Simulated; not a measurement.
# Hf3GeO8: the cell at several levels of theory, part 2 of 3

The system is Hf3GeO8, tetragonal host, a generated structure that needn't be the ground state.

Plane waves. Earlier steps stand in the parts before.

## (3) Relaxation with r2SCAN

It starts from the cell of step 2.

Contents of input.yaml:

```yaml
crystal:
  lattice:
    - [3.5366572488, 0.0, 0.0]
    - [0.0, 7.1110727074, 0.0]
    - [0.0, 0.0, 5.392117721]
  atoms:
    - { symbol: Hf, position: [0.5, 0.0, 0.5174726115] }
    - { symbol: Hf, position: [0.0, 0.7544186559, 0.0014993346] }
    - { symbol: O, position: [0.5, 0.732091256, 0.3309515119] }
    - { symbol: O, position: [0.0, 0.0, 0.2127566695] }
    - { symbol: O, position: [0.0, 0.0, 0.7019317214] }
    - { symbol: O, position: [0.5, 0.7632550489, 0.8205245203] }
    - { symbol: Ge, position: [0.5, 0.5, 0.4799282833] }
    - { symbol: Hf, position: [0.0, 0.2455813441, 0.0014993346] }
    - { symbol: O, position: [0.5, 0.267908744, 0.3309515119] }
    - { symbol: O, position: [0.0, 0.5, 0.1414023104] }
    - { symbol: O, position: [0.0, 0.5, 0.6405576703] }
    - { symbol: O, position: [0.5, 0.2367449511, 0.8205245203] }
kpoints:
  mp_grid: { grid: [6, 4, 4] }
hamiltonian:
  xc: r2scan
scf:
  occupations: { method: fermi_dirac, width: 0.02 }
relax:
  f_tol: 0.005
  cell: {}
```

The log of the run:

```text
Engine: dft, x86_64-unknown-linux-gnu
Pseudopotentials: kind: paw
Pseudopotential: Hf, paw, valence charge 26, recommended cutoff 500 eV (meta_gga), Hf.paw
Pseudopotential: O, paw, valence charge 6, recommended cutoff 500 eV (meta_gga), O.paw
Pseudopotential: Ge, paw, valence charge 14, recommended cutoff 500 eV (meta_gga), Ge.paw
Functional definition: r2SCAN
  parameter k0 = 0.174
  parameter k1 = 0.065
  parameter a1 = 4.9479
  exchange = r2scan_x(k0 = k0, k1 = k1, a1 = a1)
  correlation = r2scan_c
Crystal: 12 atoms, lattice volume = 135.609 Å³
Basis set: ecut = 500 eV, 3471 PW (Γ), exchange–correlation on 108×216×160 points (64 copies of the dense FFT grid, shifted against one another)
Bands: 84, of which v1, the nominal top of the filled ones, is band 70 counted from 1 (69 counted from 0)
Symmetry: 4 space group operations
Space group: Pmm2 (ITA 25), of the structure as read, at distance tolerance 5.1e-5 Å
k-points: 36 of 96 (time reversal used)
Non-local potential: Hf, projectors of the file, l = 0: 3, l = 1: 2, l = 2: 2, l = 3: 3
Non-local potential: O, projectors of the file, l = 0: 2, l = 1: 2, l = 2: 1
Non-local potential: Ge, projectors of the file, l = 0: 2, l = 1: 2, l = 2: 3, l = 3: 1
PAW form: soft (Blöchl's): semilocal exchange-correlation on the pseudo side does not see the compensation charge
PAW frozen core: Hf, regenerated for the run's functional (the file was generated under x = pbe(κ = 0.804, μ = 0.2195149727645171), c = pbe(β = 0.06672455060314922))
PAW frozen core: O, regenerated for the run's functional (the file was generated under x = pbe(κ = 0.804, μ = 0.2195149727645171), c = pbe(β = 0.06672455060314922))
PAW frozen core: Ge, regenerated for the run's functional (the file was generated under x = pbe(κ = 0.804, μ = 0.2195149727645171), c = pbe(β = 0.06672455060314922))
PAW one-centre angular grid: Hf, 974 points (default); XC on 160 Gauss nodes
PAW one-centre angular grid: O, 302 points (default); XC on 160 Gauss nodes
PAW one-centre angular grid: Ge, 590 points (default); XC on 160 Gauss nodes
Initial density: superposition of atomic densities (neutral atoms: chi_scale 0, normalization atom), corrected by the library's trained network
Initial wavefunctions: pseudopotential atomic-orbital guess
Functional: x = r2scan, c = r2scan; τ floored in thin density (d = 2e-4 eV/Å³)
SCF iter   1: F=—  HF=-56067.572246 eV  |F-HF|=—  |Δ(HF+E_count)|=         —  Δρ=1.16e-2  dr2=1.61e-1  dr2_τ=7.35e-1  ethr=1.77e-3  ⟨swp⟩=6.0  Hψ=9670  notcnv=0  defer=127
preconditioner: auto → Resta (q_TF=auto, 2.743 Å⁻¹)  ε∞=4.6  [insulator: Δε(μ)=2.613 eV  Ē_g=19.435 eV  σ=0.020 eV  W_gap=1.00  n_scr=44 (ndim 8)  ℏωp=36.9 eV  f_vac=0.052  D(μ)=0.00/eV (n_scr^D=0)  ε∞_Penn≈4.6]
SCF iter   2: F=—  HF=-56067.744293 eV  |F-HF|=—  |Δ(HF+E_count)|=   1.72e-1  Δρ=6.13e-3  dr2=3.85e-2  dr2_τ=4.60e-3  ethr=1.15e-4  ⟨swp⟩=2.1  Hψ=6256  notcnv=0  defer=263
SCF iter   3: F=—  HF=-56067.741430 eV  |F-HF|=—  |Δ(HF+E_count)|=   2.86e-3  Δρ=3.48e-3  dr2=9.20e-3  dr2_τ=1.13e-3  ethr=2.75e-5  ⟨swp⟩=2.0  Hψ=4622  notcnv=0  defer=155
automatic band count: iteration 3 solves 81 bands in place of 84: the levels show a gap, and the empty bands left out lie too high to hold charge; the band table lists the bands solved (type scf.n_extra_bands for more)
SCF iter   4: F=—  HF=-56067.741131 eV  |F-HF|=—  |Δ(HF+E_count)|=   2.99e-4  Δρ=7.91e-4  dr2=9.73e-4  dr2_τ=1.74e-4  ethr=6.57e-6  ⟨swp⟩=2.0  Hψ=4649  notcnv=0  defer=155
SCF iter   5: F=—  HF=-56067.741404 eV  |F-HF|=—  |Δ(HF+E_count)|=   2.73e-4  Δρ=2.83e-4  dr2=8.46e-5  dr2_τ=1.02e-5  ethr=6.95e-7  ⟨swp⟩=2.0  Hψ=5139  notcnv=0  defer=155
SCF iter   6: F=—  HF=-56067.740574 eV  |F-HF|=—  |Δ(HF+E_count)|=   8.30e-4  Δρ=1.16e-4  dr2=1.80e-5  dr2_τ=2.65e-6  ethr=6.04e-8  ⟨swp⟩=2.0  Hψ=4828  notcnv=0  defer=155
SCF iter   7: F=—  HF=-56067.740574 eV  |F-HF|=—  |Δ(HF+E_count)|=   6.29e-7  Δρ=3.11e-5  dr2=1.19e-6  dr2_τ=1.32e-7  ethr=1.29e-8  ⟨swp⟩=2.0  Hψ=4786  notcnv=0  defer=155
SCF iter   8: F=—  HF=-56067.740574 eV  |F-HF|=—  |Δ(HF+E_count)|=   2.03e-7  Δρ=1.48e-5  dr2=2.91e-7  dr2_τ=2.85e-8  ethr=8.52e-10  ⟨swp⟩=2.0  Hψ=5269  notcnv=0  defer=155
SCF iter   9: F=-56067.740574 eV  HF=-56067.740574 eV  |F-HF|=3.86e-8  |Δ(HF+E_count)|=   5.39e-8  Δρ=6.24e-6  dr2=4.25e-8  dr2_τ=5.41e-9  ethr=7.14e-11  ⟨swp⟩=4.1  Hψ=10628  notcnv=0
SCF 1 converged in 9 iterations: F = -56067.740574 eV  dr2 = 4.25e-8
relax step   1: F+E_penalty+E_count = -56067.74057381 eV  Δ(F+E_penalty+E_count) = +0.000e0 eV  max|allowed force component| = 3.254e-1 eV/Å  Δτ_max = 0.0000 Å  P = -6.530 GPa  Ω = 135.609 Å³  (9 SCF iters, dr2 threshold 1.00e-7 eV, accepted)
[... from here on, the SCF cycles and remarks between the steps are left out ...]
relax step   2: F+E_penalty+E_count = -56067.82073638 eV  Δ(F+E_penalty+E_count) = -8.016e-2 eV  max|allowed force component| = 2.727e-1 eV/Å  Δτ_max = 0.0132 Å  P = +0.804 GPa  Ω = 130.896 Å³  energy of the carried Pulay correction = +2.633e-3 eV  (8 SCF iters, dr2 threshold 1.20e-6 eV, accepted)
relax step   3: F+E_penalty+E_count = -56067.82841402 eV  Δ(F+E_penalty+E_count) = -7.678e-3 eV  max|allowed force component| = 1.188e-1 eV/Å  Δτ_max = 0.0199 Å  P = -0.052 GPa  Ω = 131.448 Å³  energy of the carried Pulay correction = +2.320e-3 eV  (6 SCF iters, dr2 threshold 1.20e-6 eV, accepted)
relax step   4: F+E_penalty+E_count = -56067.82952934 eV  Δ(F+E_penalty+E_count) = -1.115e-3 eV  max|allowed force component| = 8.197e-2 eV/Å  Δτ_max = 0.0079 Å  P = -0.149 GPa  Ω = 131.527 Å³  energy of the carried Pulay correction = +2.275e-3 eV  (5 SCF iters, dr2 threshold 8.81e-7 eV, accepted)
relax step   5: F+E_penalty+E_count = -56067.83017779 eV  Δ(F+E_penalty+E_count) = -6.484e-4 eV  max|allowed force component| = 3.539e-2 eV/Å  Δτ_max = 0.0076 Å  P = -0.047 GPa  Ω = 131.535 Å³  energy of the carried Pulay correction = +2.271e-3 eV  (5 SCF iters, dr2 threshold 4.20e-7 eV, accepted)
relax step   6: F+E_penalty+E_count = -56067.83036124 eV  Δ(F+E_penalty+E_count) = -1.835e-4 eV  max|allowed force component| = 6.803e-2 eV/Å  Δτ_max = 0.0078 Å  P = -0.035 GPa  Ω = 131.523 Å³  energy of the carried Pulay correction = +2.278e-3 eV  (7 SCF iters, dr2 threshold 7.83e-8 eV, accepted)
relax step   7: F+E_penalty+E_count = -56067.83055854 eV  Δ(F+E_penalty+E_count) = -1.973e-4 eV  max|allowed force component| = 2.038e-2 eV/Å  Δτ_max = 0.0042 Å  P = -0.014 GPa  Ω = 131.500 Å³  energy of the carried Pulay correction = +2.290e-3 eV  (5 SCF iters, dr2 threshold 2.89e-7 eV, accepted)
relax step   8: F+E_penalty+E_count = -56067.83058215 eV  Δ(F+E_penalty+E_count) = -2.361e-5 eV  max|allowed force component| = 5.040e-3 eV/Å  Δτ_max = 0.0014 Å  P = +0.015 GPa  Ω = 131.516 Å³  energy of the carried Pulay correction = +2.281e-3 eV  (5 SCF iters, dr2 threshold 2.59e-8 eV, accepted)
relax step   9: F+E_penalty+E_count = -56067.83056949 eV  Δ(F+E_penalty+E_count) = +1.266e-5 eV  max|allowed force component| = 2.842e-3 eV/Å  Δτ_max = 0.0007 Å  P = -0.020 GPa  Ω = 131.540 Å³  energy of the carried Pulay correction = +2.268e-3 eV  (6 SCF iters, dr2 threshold 1.59e-9 eV, accepted)
relax step  10: F+E_penalty+E_count = -56067.82809281 eV  Δ(F+E_penalty+E_count) = +2.477e-3 eV  max|allowed force component| = 2.775e-3 eV/Å  Δτ_max = 0.0000 Å  P = -0.003 GPa  Ω = 131.540 Å³  stress off target by 2.14e-2 GPa  SCF on the basis re-selected at this cell (its energy is not comparable with the rows above)  (6 SCF iters)
basis re-selected at this cell: Δ(F+E_penalty+E_count) = +2.477e-3 eV, ΔP = +0.018 GPa vs the last step (what re-selecting the basis moved, of the pressure what is left beyond the Pulay correction that the steps carried, after the strain that the cell walked since its last selection, with what the two solves' SCF thresholds leave and, on support functions, any second-order correction that the steps lacked; it is no measure of the basis error at this ecutwfc). This SCF's stress stands 2.14e-2 GPa from its target on what of the cell is left free (relax.cell.stress_tol is 5.00e-2 GPa) and its largest allowed force component is 2.78e-3 eV/Å (relax.f_tol is 5.00e-3 eV/Å): within both
SCF converged after 6 iterations
Free energy (F): -56067.828093 eV
Harris-Foulkes:  -56067.828093 eV  (|F-HF|=2.91e-11)
Internal energy: -56067.828093 eV  (E = F + TS)
E sigma→0 (E₀):  -56067.828093 eV
Fermi energy:    14.365883 eV
--- Per-component energies (eV) ---
  E_band       = -185.626681
  E_kinetic    = 2792.072283
  E_local      = -21154.649571  (includes V_loc(G=0)·N_el)
  E_nonlocal   = -2935.503390
  E_hartree    = 9585.229813
  E_xc         = -1507.939495
  E_vxc        = -1794.028116  (∫ρ·V_xc dr)
  E_paw        = -24176.830540  (= ΣΔE_a)
  E_vpaw       = 3635.779375  (= ΣTr[D̂ρ^β])
  E_aug_tail   = 0.008259  (compensation charges beyond the density's cutoff)
  E_vtau       = 100.234564  (kinetic-family band-sum trace: ∫τ·v_τ [+ j·A + Jᵃ·Aᵃ] dr)
  E_ewald      = -18669.838724
  E_core_change = -0.376728  (= ΣΔE_core)
  E_smearing   = -0.000000  (= −TS)
  E_closure    = -0.000000  (closes the sum)
  Σ components = -56067.828093   (vs F -56067.828093, Δ=0.00e0)
--- Forces (eV/Å), atoms counted from 1 ---
  atom   1  Hf     0.00000000     0.00000000     0.00133367
  atom   2  Hf     0.00000000    -0.00121863     0.00037545
  atom   3  O     -0.00000000    -0.00040513    -0.00099345
  atom   4  O      0.00000000     0.00000000     0.00182913
  atom   5  O      0.00000000     0.00000000    -0.00082659
  atom   6  O     -0.00000000     0.00277544    -0.00104088
  atom   7  Ge     0.00000000     0.00000000     0.00004442
  atom   8  Hf     0.00000000     0.00121863     0.00037545
  atom   9  O      0.00000000     0.00040513    -0.00099345
  atom  10  O      0.00000000     0.00000000    -0.00094539
  atom  11  O      0.00000000     0.00000000     0.00197817
  atom  12  O     -0.00000000    -0.00277544    -0.00104088
  max |Σ_I F_I| component: 9.56e-5 eV/Å
--- Stress (GPa, compression-positive) ---
       -0.015448       0.000000       0.000000
        0.000000       0.021389       0.000000
        0.000000       0.000000      -0.014421
  P = ⅓ Tr σ = -0.0028 GPa (-0.028 kbar)
--- Band table (eV; the first three rows and the last of 36) ---
  k-point 0: bands = ["-49.2708", "-48.6547", "-48.6475", "-17.4799", "-17.3071", "-17.2065", "-17.0826", "-16.8580", "-16.8429", "-16.6698", "-16.6618", "-16.6477", "-11.7822", "-11.7774", "-11.7178", "-11.6979", "-11.5121", "-6.6629", "-5.4050", "-5.2797", "-4.6301", "-4.4834", "-4.4408", "-4.3737", "-3.8302", "2.3649", "2.3688", "2.3720", "2.3946", "2.3990", "2.4203", "2.4383", "2.9797", "3.0047", "3.0065", "3.0071", "3.0104", "3.0248", "3.0317", "3.0378", "3.0381", "3.0449", "3.0490", "3.0604", "3.0698", "3.1251", "6.4641", "7.4299", "7.8228", "8.1101", "8.3584", "8.5483", "8.8993", "9.1490", "9.2947", "9.8387", "10.0330", "10.3918", "10.5575", "11.0448", "11.3609", "11.3645", "11.4862", "11.6275", "11.6302", "12.0768", "12.2015", "12.6804", "12.7472", "13.0089", "15.6786", "18.5459", "18.6034", "18.9516", "19.3307", "19.4608", "19.8189", "19.9989", "20.8160", "21.2910", "21.5406", "21.8117", "22.2855", "22.7971"]
[... 3 lines left out ...]
--- Relaxed structure (9 steps of the walk, 9 accepted, 1 SCFs on fresh bases) ---
  F+E_penalty+E_count = -56067.82809281 eV   max|allowed force component| = 2.775e-3 eV/Å   (the final SCF, on the basis selected at the relaxed cell)
  cell:  # Å, volume = 131.5399 Å³
    - [3.498127232776923, 0.0, 0.0]
    - [0.0, 7.052373889929667, 0.0]
    - [0.0, 0.0, 5.331955014061076]
  atoms:
    - { symbol: Hf, position: [0.5, 5.08222513019379e-21, 0.5170325306867783] }
    - { symbol: Hf, position: [2.3399158153074638e-36, 0.7542916576809321, 0.0022801309718702904] }
    - { symbol: O, position: [0.5, 0.7304628950966898, 0.33093315808121954] }
    - { symbol: O, position: [-1.0635980978670291e-36, 5.08222513019379e-21, 0.21562522988614283] }
    - { symbol: O, position: [-1.0635980978670291e-36, 5.08222513019379e-21, 0.705056724847006] }
    - { symbol: O, position: [0.5, 0.7611078668235125, 0.8184055884321377] }
    - { symbol: Ge, position: [0.5, 0.5, 0.4815671790322165] }
    - { symbol: Hf, position: [2.3399158153074638e-36, 0.2457083423190678, 0.0022801309718702904] }
    - { symbol: O, position: [0.5, 0.2695371049033102, 0.33093315808121954] }
    - { symbol: O, position: [-1.0635980978670291e-36, 0.5, 0.14074758202905163] }
    - { symbol: O, position: [-1.0635980978670291e-36, 0.5, 0.6367329985483487] }
    - { symbol: O, position: [0.5, 0.23889213317648755, 0.8184055884321377] }
```

Wall time 58 s (1 × NVIDIA H100 80GB HBM3 with 2 threads of AMD EPYC 7R13 (Zen 3), shared host); peak host memory 1.3 GiB.

Step by step:

| step | energy change (meV/atom) | largest force (eV/Å) | pressure (GPa) | volume (Å³/atom) |
| --- | --- | --- | --- | --- |
| 1 | 0.0 | 0.3254 | -6.53 | 11.301 |
| 2 | -6.7 | 0.2727 | 0.80 | 10.908 |
| 3 | -7.3 | 0.1188 | -0.05 | 10.954 |
| 4 | -7.4 | 0.0820 | -0.15 | 10.961 |
| 5 | -7.5 | 0.0354 | -0.05 | 10.961 |
| 6 | -7.5 | 0.0680 | -0.03 | 10.960 |
| 7 | -7.5 | 0.0204 | -0.01 | 10.958 |
| 8 | -7.5 | 0.0050 | 0.02 | 10.960 |
| 9 | -7.5 | 0.0028 | -0.02 | 10.962 |
| 10 | -7.3 | 0.0028 | 0.00 | 10.962 |

Step 10 solves the same cell on a plane-wave basis chosen anew, so the energy can jump there without a move.

The table lists every geometry solved, with passes on a fresh basis, whose energies don't compare exactly with the rows above.

|  | before | after | change |
| --- | --- | --- | --- |
| a (Å) | 3.537 | 3.498 | -1.09 % |
| b (Å) | 7.111 | 7.052 | -0.83 % |
| c (Å) | 5.392 | 5.332 | -1.12 % |
| volume (Å³/atom) | 11.301 | 10.962 | -3.00 % |
| shortest distance (Å) | 1.836 | 1.813 | -1.23 % |
| space group | Pmm2 | Pmm2 | same |

(Continued in part 3 of 3.)
